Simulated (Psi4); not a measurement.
# MP3/def2-SVPD run of SiHF3 (SMILES F[SiH](F)F), part 2 of 2

Psi4 1.11.

### Step 3. The distorted shape

run.py reads:

```python
import psi4

psi4.set_memory(1600000000)
psi4.set_num_threads(1)
psi4.core.set_output_file('run.log', False)

m = psi4.geometry("""
0 1
F      0.196830     1.435823     2.409794
Si     0.684630     1.519723     0.916694
F      0.046830     2.799423     0.261294
F     -0.495900    -1.263300    -0.767200
H      2.143330     1.580423     0.853394
symmetry c1
""")

psi4.set_options({
    'basis': 'def2-SVPD',
    'puream': True,
    'e_convergence': 1e-09,
    'd_convergence': 1e-08,
    'scf_type': 'pk',
    'num_frozen_docc': 8,
    'mp_type': 'conv',
})

energy_value, wavefunction = psi4.energy("mp3", return_wfn=True)
print(f'total energy {energy_value:.8f} hartree = {energy_value * 27.211386:.5f} eV')
```

Run with:

```bash
$ python run.py
```

run.log:

```text
=> Loading Basis Set <=

    Name: DEF2-SVPD
    Role: ORBITAL
    Keyword: BASIS

         ---------------------------------------------------------
                                   SCF
                              RHF Reference
                        1 Threads,   1525 MiB Core
         ---------------------------------------------------------

  ==> Geometry <==

    Molecular point group: c1
    Full point group: C1

    Geometry (in Angstrom), charge = 0, multiplicity = 1:

       Center              X                  Y                   Z               Mass
    ------------   -----------------  -----------------  -----------------  -----------------
         F            0.004671415334     0.266106293495     1.680819672030    18.998403162730
         SI           0.492471415334     0.350006293495     0.187719672030    27.976926534650
         F           -0.145328584666     1.629706293495    -0.467680327970    18.998403162730
         F           -0.688058584666    -2.433016706505    -1.496174327970    18.998403162730
         H            1.951171415334     0.410706293495     0.124419672030     1.007825032230

  Running in c1 symmetry.

  Rotational constants: A =      0.23039  B =      0.07409  C =      0.06068 [cm^-1]
  Rotational constants: A =   6906.96567  B =   2221.29716  C =   1819.24112 [MHz]
  Nuclear repulsion =  151.166411406034456

  Charge       = 0
  Multiplicity = 1
  Electrons    = 42
  Nalpha       = 21
  Nbeta        = 21

  ==> Algorithm <==

  SCF Algorithm Type is PK.
  DIIS enabled.
  MOM disabled.
  Fractional occupation disabled.
  Guess Type is SAD.
  Energy threshold   = 1.00e-09
  Density threshold  = 1.00e-08
  Integral threshold = 1.00e-12

  ==> Primary Basis <==

  Basis Set: DEF2-SVPD
    Blend: DEF2-SVPD
    Number of shells: 41
    Number of basis functions: 101
    Number of Cartesian functions: 109
    Spherical Harmonics?: true
    Max angular momentum: 2

  ==> Integral Setup <==

  Using in-core PK algorithm.
   Calculation information:
      Number of atoms:                   5
      Number of AO shells:              41
      Number of primitives:             71
      Number of atomic orbitals:       109
      Number of basis functions:       101

      Integral cutoff                 1.00e-12
      Number of threads:                 1

  Performing in-core PK
  Using 26537952 doubles for integral storage.
  We computed 320945 shell quartets total.
  Whereas there are 371091 unique shell quartets.

  ==> DiskJK: Disk-Based J/K Matrices <==

    J tasked:                  Yes
    K tasked:                  Yes
    wK tasked:                  No
    Memory [MiB]:             1144
    Schwarz Cutoff:          1E-12

  Minimum eigenvalue in the overlap matrix is 5.6840449184E-04.
  Reciprocal condition number of the overlap matrix is 9.1864861975E-05.
    Using symmetric orthogonalization.

  ==> Pre-Iterations <==

  SCF Guess: Superposition of Atomic Densities via on-the-fly atomic UHF (no occupation information).

   -------------------------
    Irrep   Nso     Nmo
   -------------------------
     A        101     101
   -------------------------
    Total     101     101
   -------------------------

  ==> Iterations <==

                        Total Energy        Delta E     RMS |[F,P]|

   @RHF iter SAD:  -586.21627655433781   -5.86216e+02   0.00000e+00
   @RHF iter   1:  -587.22064720887511   -1.00437e+00   6.63866e-03 ADIIS/DIIS
   @RHF iter   2:  -586.86249544822954    3.58152e-01   1.10976e-02 ADIIS/DIIS
   @RHF iter   3:  -587.40752091572756   -5.45025e-01   1.76139e-03 ADIIS/DIIS
   @RHF iter   4:  -587.42019551851638   -1.26746e-02   4.33603e-04 ADIIS/DIIS
   @RHF iter   5:  -587.42124395622864   -1.04844e-03   8.34079e-05 DIIS
   @RHF iter   6:  -587.42131357984795   -6.96236e-05   2.21333e-05 DIIS
   @RHF iter   7:  -587.42131868478270   -5.10493e-06   4.12545e-06 DIIS
   @RHF iter   8:  -587.42131903457471   -3.49792e-07   1.27738e-06 DIIS
   @RHF iter   9:  -587.42131909877241   -6.41977e-08   8.86799e-07 DIIS
   @RHF iter  10:  -587.42131913540265   -3.66302e-08   4.31826e-07 DIIS
   @RHF iter  11:  -587.42131914613492   -1.07323e-08   1.53926e-07 DIIS
   @RHF iter  12:  -587.42131914696733   -8.32415e-10   9.53278e-08 DIIS
   @RHF iter  13:  -587.42131914720960   -2.42267e-10   5.07701e-08 DIIS
   @RHF iter  14:  -587.42131914728748   -7.78755e-11   2.21216e-08 DIIS
   @RHF iter  15:  -587.42131914730066   -1.31877e-11   4.10420e-09 DIIS
  Energy and wave function converged.

  ==> Post-Iterations <==

    Orbital Energies [Eh]
    ---------------------

    Doubly Occupied:

       1A    -69.064104     2A    -26.429228     3A    -26.429188
       4A    -26.094554     5A     -6.410717     6A     -4.522796
       7A     -4.522478     8A     -4.520027     9A     -1.715127
      10A     -1.693744    11A     -1.291464    12A     -0.919677
      13A     -0.844219    14A     -0.827374    15A     -0.809347
      16A     -0.782148    17A     -0.771395    18A     -0.693290
      19A     -0.432378    20A     -0.432375    21A     -0.391895

    Virtual:

      22A     -0.113669    23A      0.043313    24A      0.047062
      25A      0.077672    26A      0.125128    27A      0.150560
      28A      0.153846    29A      0.189584    30A      0.189976
      31A      0.198327    32A      0.233188    33A      0.250695
      34A      0.259974    35A      0.274053    36A      0.275578
      37A      0.292781    38A      0.295506    39A      0.336475
      40A      0.347013    41A      0.356796    42A      0.397867
      43A      0.418944    44A      0.420004    45A      0.441421
      46A      0.466895    47A      0.508466    48A      0.581567
      49A      0.602331    50A      0.602397    51A      0.663216
      52A      0.668114    53A      0.709710    54A      0.737042
      55A      0.738733    56A      0.768672    57A      0.775743
      58A      0.851906    59A      0.860404    60A      0.869431
      61A      0.877619    62A      0.914164    63A      0.922199
      64A      0.968285    65A      0.982536    66A      1.012766
      67A      1.013985    68A      1.059201    69A      1.078443
      70A      1.101206    71A      1.205762    72A      1.617556
      73A      1.673982    74A      1.704247    75A      1.768906
      76A      1.847624    77A      1.851299    78A      1.877051
      79A      1.891567    80A      1.934660    81A      1.956939
      82A      1.994358    83A      2.100093    84A      2.244363
      85A      2.345923    86A      2.404149    87A      3.595331
      88A      3.598416    89A      3.611238    90A      3.612533
      91A      3.612955    92A      3.619971    93A      3.649856
      94A      3.650084    95A      3.813678    96A      3.906907
      97A      3.908621    98A      3.927998    99A      3.930964
     100A      3.948011   101A      3.955878

    Final Occupation by Irrep:
              A
    DOCC [    21 ]
    NA   [    21 ]
    NB   [    21 ]

  @RHF Final Energy:  -587.42131914730066

   => Energetics <=

    Nuclear Repulsion Energy =            151.1664114060344559
    One-Electron Energy =               -1117.9804147342370015
    Two-Electron Energy =                 379.3926841809018242
    Total Energy =                       -587.4213191473006646

Computation Completed

Properties will be evaluated at   0.000000,   0.000000,   0.000000 [a0]

Properties computed using the SCF density matrix

 Multipole Moments:

 ------------------------------------------------------------------------------------
     Multipole            Electronic (a.u.)      Nuclear  (a.u.)        Total (a.u.)
 ------------------------------------------------------------------------------------

 L = 1.  Multiply by 2.5417464519 to convert [e a0] to [Debye]
 Dipole X            :         -0.5449853            2.6216727            2.0766874
 Dipole Y            :          2.3446813            0.8994290            3.2441103
 Dipole Z            :          1.5260015            0.3877344            1.9137359
 Magnitude           :                                                    4.3010775

 ------------------------------------------------------------------------------------

	total time  =          2 seconds =       0.03 minutes
 MINTS: Wrapper to libmints.

   Calculation information:
      Number of threads:                 1
      Number of atoms:                   5
      Number of AO shells:              41
      Number of SO shells:              41
      Number of primitives:             71
      Number of atomic orbitals:       109
      Number of basis functions:       101

      Number of irreps:                  1
      Integral cutoff                 1.00e-12
      Number of functions per irrep: [ 101 ]

 OEINTS: Overlap, kinetic, potential, dipole, and quadrupole integrals
         stored in file 35.

      Computing two-electron integrals...done
      Computed 11447807 non-zero two-electron integrals.
        Stored in file 33.

  Module OCC Options:
  ----------------------------------------------------------------------------
  ACTIVE                        => (empty)
  BASIS_RELATIVISTIC            => (empty)
  BENCH                         => (empty)
  CACHELEVEL                    => (empty)
  CCL_ENERGY                    => (empty)
  CC_MAXITER                    => (empty)
  CC_TYPE                       => (empty)
  CEPA_OS_SCALE                 => (empty)
  CEPA_SOS_SCALE                => (empty)
  CEPA_SS_SCALE                 => (empty)
  CEPA_TYPE                     => (empty)
  CI_TYPE                       => (empty)
  CUBEPROP_BASIS_FUNCTIONS      => (empty)
  CUBEPROP_FILEPATH             => (empty)
  CUBEPROP_ISOCONTOUR_THRESHOLD => (empty)
  CUBEPROP_ORBITALS             => (empty)
  CUBEPROP_TASKS                => (empty)
  CUBIC_BASIS_TOLERANCE         => (empty)
  CUBIC_BLOCK_MAX_POINTS        => (empty)
  CUBIC_GRID_OVERAGE            => (empty)
  CUBIC_GRID_SPACING            => (empty)
  CUTOFF                        => (empty)
  DDX                           => (empty)
  DEBUG                         => (empty)
  DERTYPE                       => (empty)
  DF_BASIS_CC                   => (empty)
  DIE_IF_NOT_CONVERGED          => (empty)
  DIIS_MAX_VECS                 => (empty)
  DIIS_MIN_VECS                 => (empty)
  DKH_ORDER                     => (empty)
  DOCC                          => (empty)
  DO_DIIS                       => (empty)
  DO_LEVEL_SHIFT                => (empty)
  DO_SCS                        => (empty)
  DO_SOS                        => (empty)
  E3_SCALE                      => (empty)
  EA_POLES                      => (empty)
  EKT_EA                        => (empty)
  EKT_IP                        => (empty)
  EP_EA_POLES                   => (empty)
  EP_IP_POLES                   => (empty)
  EP_MAXITER                    => (empty)
  EXTERNAL_POTENTIAL_SYMMETRY   => (empty)
  E_CONVERGENCE                 => 1e-09           !
  FREEZE_CORE                   => (empty)
  FREEZE_CORE_POLICY            => (empty)
  FROZEN_DOCC                   => (empty)
  FROZEN_UOCC                   => (empty)
  INTEGRAL_PACKAGE              => (empty)
  IP_POLES                      => (empty)
  LEVEL_SHIFT                   => (empty)
  LITERAL_CFOUR                 => (empty)
  LS_THC_BASIS_TOLERANCE        => (empty)
  LS_THC_DF                     => (empty)
  LS_THC_PRUNING_SCHEME         => (empty)
  LS_THC_RADIAL_POINTS          => (empty)
  LS_THC_SPHERICAL_POINTS       => (empty)
  LS_THC_S_EPSILON              => (empty)
  LS_THC_WEIGHTS_TOLERANCE      => (empty)
  MAT_NUM_COLUMN_PRINT          => (empty)
  MAX_MOGRAD_CONVERGENCE        => (empty)
  MAX_RADIAL_MOMENT             => (empty)
  MBIS_D_CONVERGENCE            => (empty)
  MBIS_MAXITER                  => (empty)
  MBIS_PRUNING_SCHEME           => (empty)
  MBIS_RADIAL_POINTS            => (empty)
  MBIS_SPHERICAL_POINTS         => (empty)
  MOGRAD_DAMPING                => (empty)
  MOLDEN_WITH_VIRTUAL           => (empty)
  MO_MAXITER                    => (empty)
  MO_READ                       => (empty)
  MO_STEP_MAX                   => (empty)
  MO_WRITE                      => (empty)
  MP2_OS_SCALE                  => (empty)
  MP2_SOS_SCALE                 => (empty)
  MP2_SOS_SCALE2                => (empty)
  MP2_SS_SCALE                  => (empty)
  MP2_TYPE                      => (empty)
  MP_TYPE                       => CONV            !
  NAT_ORBS                      => (empty)
  NUM_FROZEN_DOCC               => 8               !
  NUM_FROZEN_UOCC               => (empty)
  NUM_GPUS                      => (empty)
  OCC_ORBS_PRINT                => (empty)
  OEPROP                        => (empty)
  OPT_METHOD                    => (empty)
  ORBITAL_OPTIMIZER_PACKAGE     => (empty)
  ORB_OPT                       => FALSE           !
  ORB_RESP_SOLVER               => (empty)
  ORTH_TYPE                     => (empty)
  OS_SCALE                      => (empty)
  PARENT_SYMMETRY               => (empty)
  PCG_BETA_TYPE                 => (empty)
  PCG_CONVERGENCE               => (empty)
  PCG_MAXITER                   => (empty)
  PCM                           => (empty)
  PE                            => (empty)
  PRINT                         => (empty)
  PRINT_NOONS                   => (empty)
  PROPERTIES                    => (empty)
  PROPERTIES_ORIGIN             => (empty)
  PUREAM                        => TRUE            !
  QC_MODULE                     => (empty)
  RAS1                          => (empty)
  RAS2                          => (empty)
  RAS3                          => (empty)
  RAS4                          => (empty)
  RELATIVISTIC                  => (empty)
  RELAXED                       => (empty)
  REMP_A                        => (empty)
  RESTRICTED_DOCC               => (empty)
  RESTRICTED_UOCC               => (empty)
  RMS_MOGRAD_CONVERGENCE        => (empty)
  R_CONVERGENCE                 => (empty)
  SCF_TYPE                      => PK              !
  SCREENING                     => (empty)
  SCS_TYPE                      => (empty)
  SOCC                          => (empty)
  SOS_TYPE                      => (empty)
  SPIN_SCALE_TYPE               => NONE            !
  SS_SCALE                      => (empty)
  SYMMETRIZE                    => (empty)
  TPDM_ABCD_TYPE                => (empty)
  WFN                           => (empty)
  WFN_TYPE                      => OMP3            !
  WRITER_FILE_LABEL             => (empty)
  ZORA_BASIS_TOLERANCE          => (empty)
  ZORA_NR_DEBUG                 => (empty)
  ZORA_PRUNING_SCHEME           => (empty)
  ZORA_RADIAL_POINTS            => (empty)
  ZORA_SPHERICAL_POINTS         => (empty)

 ==============================================================================
 ==============================================================================
 ==============================================================================

                             MP3

 ==============================================================================
 ==============================================================================
 ==============================================================================

	MO spaces per irreps...

	IRREP   FC    OCC   VIR  FV
	==============================
	   A     8    13    80    0
	==============================

	Computing MP2 energy using SCF MOs (Canonical MP2)...
	==============================================================================
	Nuclear Repulsion Energy (a.u.)    :   151.16641140603446
	SCF Energy (a.u.)                  :  -587.42131914730066
	REF Energy (a.u.)                  :  -587.42131914730066
	Alpha-Alpha Contribution (a.u.)    :    -0.09714987083040
	Alpha-Beta Contribution (a.u.)     :    -0.52576895630708
	Beta-Beta Contribution (a.u.)      :    -0.09714987083040
	Scaled_SS Correlation Energy (a.u.):    -0.06476658055360
	Scaled_OS Correlation Energy (a.u.):    -0.63092274756849
	SCS-MP2 Total Energy (a.u.)        :  -588.11700847542284
	SOS-MP2 Total Energy (a.u.)        :  -588.10481879049985
	SCSN-MP2 Total Energy (a.u.)       :  -587.76328669262375
	SCS-MP2-VDW Total Energy (a.u.)    :  -588.19145328220418
	SOS-PI-MP2 Total Energy (a.u.)     :  -588.15739568613060
	MP2 Correlation Energy (a.u.)      :    -0.72006869796788
	MP2 Total Energy (a.u.)            :  -588.14138784526858
	==============================================================================

	Computing MP3 energy using SCF MOs (Canonical MP3)...
	==============================================================================
	Nuclear Repulsion Energy (a.u.)    :   151.16641140603446
	SCF Energy (a.u.)                  :  -587.42131914730066
	REF Energy (a.u.)                  :  -587.42131914730066
	Alpha-Alpha Contribution (a.u.)    :    -0.08393268824662
	Alpha-Beta Contribution (a.u.)     :    -0.52891230735175
	Beta-Beta Contribution (a.u.)      :    -0.08393268824662
	MP2.5 Correlation Energy (a.u.)    :    -0.70842319090644
	MP2.5 Total Energy (a.u.)          :  -588.12974233820705
	SCS-MP3 Total Energy (a.u.)        :  -588.11118572189207
	3rd Order Energy (a.u.)            :     0.02329101412295
	MP3 Correlation Energy (a.u.)      :    -0.69677768384498
	MP3 Total Energy (a.u.)            :  -588.11809683114564
	==============================================================================

	total time  =          6 seconds =       0.10 minutes
```

Standard output:

```text
total energy -588.11809683 hartree = -16003.50855 eV
```

Run time: 9.6 s. Hardware: 1 thread of Intel Xeon 6975P-C (Granite Rapids), shared host; peak memory 0.83 GiB.

### Step 4. Outcome

What follows sums up all 2 parts.

At MP3/def2-SVPD, 8 core orbitals frozen:

| quantity | value |
| --- | --- |
| first shape: total energy | -588.38917 Eh |
| first shape: HOMO energy (Hartree–Fock orbitals) | -15.42 eV |
| first shape: LUMO energy (Hartree–Fock orbitals) | 2.39 eV |
| first shape: HOMO–LUMO gap (Hartree–Fock orbitals) | 17.82 eV |
| first shape: correlation energy (8 core orbitals frozen) | -679.1 mEh |
| distorted shape: total energy | -588.11810 Eh |
| distorted shape: HOMO energy (Hartree–Fock orbitals) | -10.66 eV |
| distorted shape: LUMO energy (Hartree–Fock orbitals) | -3.09 eV |
| distorted shape: HOMO–LUMO gap (Hartree–Fock orbitals) | 7.57 eV |
| distorted shape: correlation energy (8 core orbitals frozen) | -696.8 mEh |
| energy change with the Si2–F4 bond stretched from 1.573 to 3.460 Å | 7.376 eV |

In words: One bond (distorted shape) is far stretched, which a spin-restricted single reference describes badly; perturbation theory on it can break down and give far too much correlation. With the Si2–F4 bond stretched from 1.573 to 3.460 Å the energy rises by 7.38 eV (170 kcal/mol). The first shape isn't relaxed at this level, so the change isn't measured from a minimum. A restricted reference can't describe the breaking bond well at this length.
